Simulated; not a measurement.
**AcP (wurtzite): from the first guess to the electronic structure**

Task: find the zero-pressure cell of AcP (wurtzite) and describe its electrons. The cell was built by placing the elements on the sites of a structure type; the runs don't test whether it is the stable form.

Method: DFT PBEsol, scalar-relativistic, plane waves, PAW.

3 further runs of the same task are left out: 3 that didn't finish.

**1. The system as given**

Symmetry: P6_3mc, No. 186, hexagonal system. Conventional cell: a = 4.948 Å, b = 4.948 Å, c = 8.104 Å, α = 90.00°, β = 90.00°, γ = 120.00°. Ac (site symmetry 3m) is surrounded by 4 P at 3.03 to 3.04 Å. P (site symmetry 3m) is surrounded by 4 Ac at 3.03 to 3.04 Å.

Coordinates:

```
Ac P
1.0
     4.94848    0.00000    0.00000
    -2.47424    4.28551    0.00000
     0.00000    0.00000    8.10447
Ac P
2 2
Direct
  0.66667 0.33333 0.00000
  0.33333 0.66667 0.50000
  0.66667 0.33333 0.62520
  0.33333 0.66667 0.12520
```

**2. The first run (PBEsol, 4×4×4 mesh)**

input.yaml

```yaml
crystal:
  lattice:
    - [4.9484819524, 0.0, 0.0]
    - [-2.4742409763, 4.285511081, 0.0]
    - [0.0, 0.0, 8.1044709131]
  atoms:
    - { symbol: Ac, position: [0.6666666667, 0.3333333333, 0.0] }
    - { symbol: Ac, position: [0.3333333333, 0.6666666667, 0.5] }
    - { symbol: P, position: [0.6666666667, 0.3333333333, 0.6252] }
    - { symbol: P, position: [0.3333333333, 0.6666666667, 0.1252] }
basis:
  ecutwfc: 600
  ecutrho_ratio: 5
kpoints:
  mp_grid: { grid: [4, 4, 4] }
hamiltonian:
  xc: pbesol
scf:
  occupations: { method: gaussian, width: 0.05 }
output:
  forces: true
  stress: true
  eigenvalues: true
```

Standard output, shortened:

```text
Warning: RAYON_NUM_THREADS=4 ignored (pool sized by the plan → 4); use --threads N
[...]
Pseudopotentials: kind: paw
Pseudopotential: Ac, paw, valence charge 21, recommended cutoff 590 eV (normal), Ac.paw
Pseudopotential: P, paw, valence charge 5, recommended cutoff 420 eV (normal), P.paw
Functional definition: PBEsol
[...]
Crystal: 4 atoms, lattice volume = 171.870 Å³
Basis set: ecut = 600 eV, 5697 PW (Γ), exchange–correlation on 90×90×150 points (8 copies of the dense FFT grid, shifted against one another)
Bands: 32, of which v1, the nominal top of the filled ones, is band 26 counted from 1 (25 counted from 0)
Symmetry: 12 space group operations
Space group: P63mc (ITA 186), of the structure as read, at distance tolerance 5.6e-5 Å
[...]
SCF iter   8: F=-33200.660414 eV  HF=-33200.660414 eV  |F-HF|=1.11e-8  |Δ(HF+E_count)|=   5.28e-8  Δρ=4.32e-6  dr2=3.75e-8  ethr=1.92e-10  ⟨swp⟩=14.5  Hψ=2135  notcnv=0
[...]
SCF converged after 8 iterations
Free energy (F): -33200.660414 eV
[...]
E sigma→0 (E₀):  -33200.660414 eV
Fermi energy:    6.804400 eV
[...]
--- Forces (eV/Å), atoms counted from 1 ---
  atom   1  Ac     0.00000000     0.00000000     0.14231094
  atom   2  Ac     0.00000000    -0.00000000     0.14231094
  atom   3  P      0.00000000    -0.00000000    -0.14218529
  atom   4  P     -0.00000000     0.00000000    -0.14218529
[...]
--- Stress (GPa, compression-positive) ---
       -3.300648      -0.000000      -0.000000
       -0.000000      -3.300648       0.000000
       -0.000000       0.000000      -4.538862
  P = ⅓ Tr σ = -3.7134 GPa (-37.134 kbar)
--- Band table (eV; the first three rows and the last of 12) ---
[...]
```

Wall time 5.5 s (4 threads of an Arm CPU, shared host); peak memory 0.85 GiB.

Read off: volume 42.967 Å³/atom, pressure -3.71 GPa, mesh gap 1.28 eV.

**3. Shape and atoms relaxed at this volume (PBEsol, 4×4×4 mesh)**

input.yaml: that of step 2 with these lines changed.

```diff
@@ -2,4 +2,4 @@
   lattice:
-    - [4.9484819524, 0.0, 0.0]
-    - [-2.4742409763, 4.285511081, 0.0]
+    - [4.9484819524, 1.0e-10, 0.0]
+    - [-2.4742409763, 4.2855110809, 0.0]
     - [0.0, 0.0, 8.1044709131]
@@ -23 +23,5 @@
   eigenvalues: true
+relax:
+  f_tol: 0.04
+  max_steps: 40
+  cell: { stress_tol: 0.4, fix: [volume] }
```

Standard output:

```text
Warning: RAYON_NUM_THREADS=4 ignored (pool sized by the plan → 4); use --threads N
Engine: dft, aarch64-unknown-linux-gnu
Pseudopotentials: kind: paw
Pseudopotential: Ac, paw, valence charge 21, recommended cutoff 590 eV (normal), Ac.paw
Pseudopotential: P, paw, valence charge 5, recommended cutoff 420 eV (normal), P.paw
Functional definition: PBEsol
  exchange = pbesol_x
  correlation = pbesol_c
Crystal: 4 atoms, lattice volume = 171.870 Å³
Basis set: ecut = 600 eV, 5697 PW (Γ), exchange–correlation on 90×90×150 points (8 copies of the dense FFT grid, shifted against one another)
Bands: 32, of which v1, the nominal top of the filled ones, is band 26 counted from 1 (25 counted from 0)
Symmetry: 12 space group operations
Space group: P63mc (ITA 186), of the structure as read, at distance tolerance 5.6e-5 Å
k-points: 12 of 64 (time reversal used)
Non-local potential: Ac, projectors of the file, l = 0: 3, l = 1: 3, l = 2: 3, l = 3: 3
Non-local potential: P, projectors of the file, l = 0: 2, l = 1: 2, l = 2: 2
PAW form: soft (Blöchl's): semilocal exchange-correlation on the pseudo side does not see the compensation charge
PAW frozen core: Ac, regenerated for the run's functional, and the local potential with it (the file was generated under x = pbe(κ = 0.804, μ = 0.2195149727645171), c = pbe(β = 0.06672455060314922))
PAW frozen core: P, regenerated for the run's functional, and the local potential with it (the file was generated under x = pbe(κ = 0.804, μ = 0.2195149727645171), c = pbe(β = 0.06672455060314922))
PAW one-centre angular grid: Ac, 590 points (default); XC on 64 Gauss nodes
PAW one-centre angular grid: P, 110 points (default); XC on 64 Gauss nodes
Initial density: superposition of atomic densities (chi_scale 0.1, normalization cell, long waves kept (reshape's long-wave potential 0.00 eV rms))
Initial wavefunctions: pseudopotential atomic-orbital guess
Functional: x = pbesol(κ = 0.804, μ = 0.12345679012345678), c = pbesol(β = 0.046)
SCF iter   1: F=—  HF=-33201.455365 eV  |F-HF|=—  |Δ(HF+E_count)|=         —  Δρ=2.63e-2  dr2=3.03e0  ethr=3.10e-3  ⟨swp⟩=11.8  Hψ=2239  notcnv=0
preconditioner: auto → Resta (q_TF=auto, 2.235 Å⁻¹)  ε∞=2.9  [insulator: Δε(μ)=1.903 eV  Ē_g=10.913 eV  σ=0.050 eV  W_gap=1.00  n_scr=34 (ndim 8)  ℏωp=15.0 eV  f_vac=0.002  D(μ)=0.00/eV (n_scr^D=0)  ε∞_Penn≈2.9]
SCF iter   2: F=—  HF=-33200.753679 eV  |F-HF|=—  |Δ(HF+E_count)|=   7.02e-1  Δρ=1.32e-2  dr2=5.52e-1  ethr=3.10e-3  ⟨swp⟩=2.7  Hψ=636  notcnv=0  defer=21
SCF iter   3: F=—  HF=-33200.656684 eV  |F-HF|=—  |Δ(HF+E_count)|=   9.70e-2  Δρ=4.31e-3  dr2=6.78e-2  ethr=1.06e-3  ⟨swp⟩=3.3  Hψ=509  notcnv=0  defer=21
SCF iter   4: F=—  HF=-33200.658082 eV  |F-HF|=—  |Δ(HF+E_count)|=   1.40e-3  Δρ=9.58e-4  dr2=1.91e-3  ethr=1.30e-4  ⟨swp⟩=2.6  Hψ=571  notcnv=0  defer=21
SCF iter   5: F=—  HF=-33200.660184 eV  |F-HF|=—  |Δ(HF+E_count)|=   2.10e-3  Δρ=2.25e-4  dr2=8.87e-5  ethr=3.67e-6  ⟨swp⟩=2.3  Hψ=516  notcnv=0  defer=21
SCF iter   6: F=—  HF=-33200.660399 eV  |F-HF|=—  |Δ(HF+E_count)|=   2.15e-4  Δρ=5.46e-5  dr2=7.18e-6  ethr=1.71e-7  ⟨swp⟩=2.8  Hψ=732  notcnv=0  defer=21
SCF iter   7: F=—  HF=-33200.660414 eV  |F-HF|=—  |Δ(HF+E_count)|=   1.47e-5  Δρ=1.34e-5  dr2=3.13e-7  ethr=1.38e-8  ⟨swp⟩=2.2  Hψ=533  notcnv=0  defer=21
SCF iter   8: F=-33200.660414 eV  HF=-33200.660414 eV  |F-HF|=1.11e-8  |Δ(HF+E_count)|=   5.35e-8  Δρ=4.32e-6  dr2=3.76e-8  ethr=1.92e-10  ⟨swp⟩=17.1  Hψ=2307  notcnv=0
SCF 1 converged in 8 iterations: F = -33200.660414 eV  dr2 = 3.76e-8
relax step   1: F+E_penalty+E_count = -33200.66041408 eV  Δ(F+E_penalty+E_count) = +0.000e0 eV  max|allowed force component| = 1.422e-1 eV/Å  Δτ_max = 0.0000 Å  P = -3.713 GPa  Ω = 171.870 Å³  fix = [volume]  reactions: volume -3.713 GPa  (8 SCF iters, dr2 threshold 1.00e-7 eV, accepted)
[... from here on, the SCF cycles and remarks between the steps are left out ...]
relax step   2: F+E_penalty+E_count = -33200.71875253 eV  Δ(F+E_penalty+E_count) = -5.834e-2 eV  max|allowed force component| = 3.268e-3 eV/Å  Δτ_max = 0.0586 Å  P = -3.866 GPa  Ω = 171.870 Å³  energy of the carried Pulay correction = +2.666e-18 eV  fix = [volume]  reactions: volume -3.866 GPa  (6 SCF iters, dr2 threshold 4.00e-7 eV, accepted)
relax step   3: F+E_penalty+E_count = -33200.78458336 eV  Δ(F+E_penalty+E_count) = -6.583e-2 eV  max|allowed force component| = 8.559e-2 eV/Å  Δτ_max = 0.0664 Å  P = -4.370 GPa  Ω = 171.870 Å³  fix = [volume]  reactions: volume -4.370 GPa  (6 SCF iters, dr2 threshold 4.00e-7 eV, accepted)
relax step   4: F+E_penalty+E_count = -33200.86164409 eV  Δ(F+E_penalty+E_count) = -7.706e-2 eV  max|allowed force component| = 8.196e-2 eV/Å  Δτ_max = 0.1425 Å  P = -5.483 GPa  Ω = 171.870 Å³  fix = [volume]  reactions: volume -5.483 GPa  (7 SCF iters, dr2 threshold 4.00e-7 eV, accepted)
relax step   5: F+E_penalty+E_count = -33200.94916466 eV  Δ(F+E_penalty+E_count) = -8.752e-2 eV  max|allowed force component| = 2.441e-1 eV/Å  Δτ_max = 0.0380 Å  P = -5.879 GPa  Ω = 171.870 Å³  fix = [volume]  reactions: volume -5.879 GPa  (6 SCF iters, dr2 threshold 4.00e-7 eV, accepted)
relax step   6: F+E_penalty+E_count = -33201.05232419 eV  Δ(F+E_penalty+E_count) = -1.032e-1 eV  max|allowed force component| = 1.944e-2 eV/Å  Δτ_max = 0.1927 Å  P = -6.260 GPa  Ω = 171.870 Å³  fix = [volume]  reactions: volume -6.260 GPa  (7 SCF iters, dr2 threshold 4.00e-7 eV, accepted)
relax step   7: F+E_penalty+E_count = -33201.00290042 eV  Δ(F+E_penalty+E_count) = +4.942e-2 eV  max|allowed force component| = 3.527e-3 eV/Å  Δτ_max = 0.0209 Å  P = -6.563 GPa  Ω = 171.870 Å³  fix = [volume]  (8 SCF iters, rejected (line search))
relax step   8: F+E_penalty+E_count = -33201.05437113 eV  Δ(F+E_penalty+E_count) = -2.047e-3 eV  max|allowed force component| = 1.456e-2 eV/Å  Δτ_max = 0.0181 Å  P = -6.382 GPa  Ω = 171.870 Å³  energy of the carried Pulay correction = -4.443e-19 eV  fix = [volume]  reactions: volume -6.382 GPa  (8 SCF iters, accepted)
relax step   9: F+E_penalty+E_count = -33201.05498245 eV  Δ(F+E_penalty+E_count) = -6.113e-4 eV  max|allowed force component| = 1.456e-2 eV/Å  Δτ_max = 0.0000 Å  P = -6.377 GPa  Ω = 171.870 Å³  fix = [volume]  reactions: volume -6.377 GPa  stress off target by 9.03e-2 GPa on what of the cell is left free  SCF on the basis re-selected at this cell (its energy is not comparable with the rows above)  (8 SCF iters)
basis re-selected at this cell: Δ(F+E_penalty+E_count) = -6.113e-4 eV, ΔP = +0.005 GPa vs the last step (what re-selecting the basis moved, of the pressure what is left beyond the Pulay correction that the steps carried, after the strain that the cell walked since its last selection, with what the two solves' SCF thresholds leave and, on support functions, any second-order correction that the steps lacked; it is no measure of the basis error at this ecutwfc). The dense FFT grid was sized anew with the basis: this SCF ran on 50×50×60 points, the steps before it on 45×45×75, so part of this shift can come from that change (see relax.cell in the input reference). This SCF's stress stands 9.03e-2 GPa from its target on what of the cell is left free (relax.cell.stress_tol is 4.00e-1 GPa) and its largest allowed force component is 1.46e-2 eV/Å (relax.f_tol is 4.00e-2 eV/Å): within both
SCF converged after 8 iterations
Free energy (F): -33201.054982 eV
Harris-Foulkes:  -33201.054982 eV  (|F-HF|=4.87e-10)
Internal energy: -33201.054982 eV  (E = F + TS)
E sigma→0 (E₀):  -33201.054982 eV
Fermi energy:    6.919869 eV
--- Per-component energies (eV) ---
  E_band       = -1510.316931
  E_kinetic    = 921.650017
  E_local      = -8373.594176  (includes V_loc(G=0)·N_el)
  E_nonlocal   = 1334.264066
  E_hartree    = 3029.428982
  E_xc         = -1344.417880
  E_vxc        = -562.126629  (∫ρ·V_xc dr)
  E_paw        = -24065.810344  (= ΣΔE_a)
  E_vpaw       = -889.369941  (= ΣTr[D̂ρ^β])
  E_aug_tail   = 0.001323  (compensation charges beyond the density's cutoff)
  E_ewald      = -4703.144780
  E_core_change = 0.567810  (= ΣΔE_core)
  E_smearing   = -0.000000  (= −TS)
  E_closure    = -0.000000  (closes the sum)
  Σ components = -33201.054982   (vs F -33201.054982, Δ=0.00e0)
--- Forces (eV/Å), atoms counted from 1 ---
  atom   1  Ac    -0.00000000     0.00000000    -0.01456073
  atom   2  Ac     0.00000000    -0.00000000    -0.01456073
  atom   3  P      0.00000000     0.00000000     0.01456016
  atom   4  P      0.00000000    -0.00000000     0.01456016
  max |Σ_I F_I| component: 1.14e-6 eV/Å
--- Stress (GPa, compression-positive) ---
       -6.332185       0.000000      -0.000000
        0.000000      -6.332185       0.000000
       -0.000000       0.000000      -6.467704
  P = ⅓ Tr σ = -6.3774 GPa (-63.774 kbar)
--- Band table (eV; the first three rows and the last of 12) ---
  k-point 0: bands = ["-67.7640", "-67.7640", "-67.7640", "-67.7640", "-67.7530", "-67.7530", "-67.7529", "-67.7529", "-67.7329", "-67.7329", "-28.5506", "-28.5341", "-8.3339", "-8.2547", "-8.2547", "-8.1304", "-8.1304", "-8.0176", "-2.1755", "-1.8333", "5.2863", "5.2863", "5.3576", "5.3576", "5.9194", "6.5850", "7.6610", "8.0874", "8.0874", "9.5344", "9.9038", "10.0310"]
[... 3 lines left out ...]
--- Relaxed structure (8 steps of the walk, 7 accepted, 1 SCFs on fresh bases) ---
  F+E_penalty+E_count = -33201.05498245 eV   max|allowed force component| = 1.456e-2 eV/Å   (the final SCF, on the basis selected at the relaxed cell)
  cell:  # Å, volume = 171.8697 Å³
    - [5.551432935733221, 1.2086212839881872e-10, 2.1746078033570765e-28]
    - [-2.77571646797128, 4.8076819496901635, 8.650677026245563e-18]
    - [-1.9277232803634668e-32, 1.635957975943255e-17, 6.439593509001168]
  atoms:
    - { symbol: Ac, position: [0.6666666666666665, 0.3333333333333333, 0.0637165524186238] }
    - { symbol: Ac, position: [0.33333333333333326, 0.6666666666666665, 0.5637165524186237] }
    - { symbol: P, position: [0.6666666666666665, 0.3333333333333333, 0.5614834475813761] }
    - { symbol: P, position: [0.33333333333333326, 0.6666666666666665, 0.061483447581376194] }
```

Run time: 62 s. Hardware: 4 threads of an Arm CPU, shared host; peak memory 0.93 GiB.

How the relaxation went:

| step | energy from step 1 (meV/atom) | largest force component (eV/Å) | pressure (GPa) | volume (Å³/atom) |
| --- | --- | --- | --- | --- |
| 1 | 0.0 | 0.142 | -3.71 | 42.967 |
| 2 | -14.6 | 0.003 | -3.87 | 42.967 |
| 3 | -31.0 | 0.086 | -4.37 | 42.967 |
| 4 | -50.3 | 0.082 | -5.48 | 42.967 |
| 5 | -72.2 | 0.244 | -5.88 | 42.967 |
| 6 | -98.0 | 0.019 | -6.26 | 42.967 |
| 7 | -85.6 | 0.004 | -6.56 | 42.967 |
| 8 | -98.5 | 0.015 | -6.38 | 42.967 |
| 9 | -98.6 | 0.015 | -6.38 | 42.967 |

Step 1 is the start. Step 7 was tried and not accepted. Step 9 repeats the geometry before it on a plane-wave basis chosen anew for the final cell, which shifts the energy by -0.2 meV/atom. The run keeps the 12 symmetry operations that it found, so it can't reach a distortion that breaks them.

Read off: volume 42.967 Å³/atom, pressure -6.38 GPa, gap on the mesh 0.68 eV.

(Continued in part 2 of 4.)
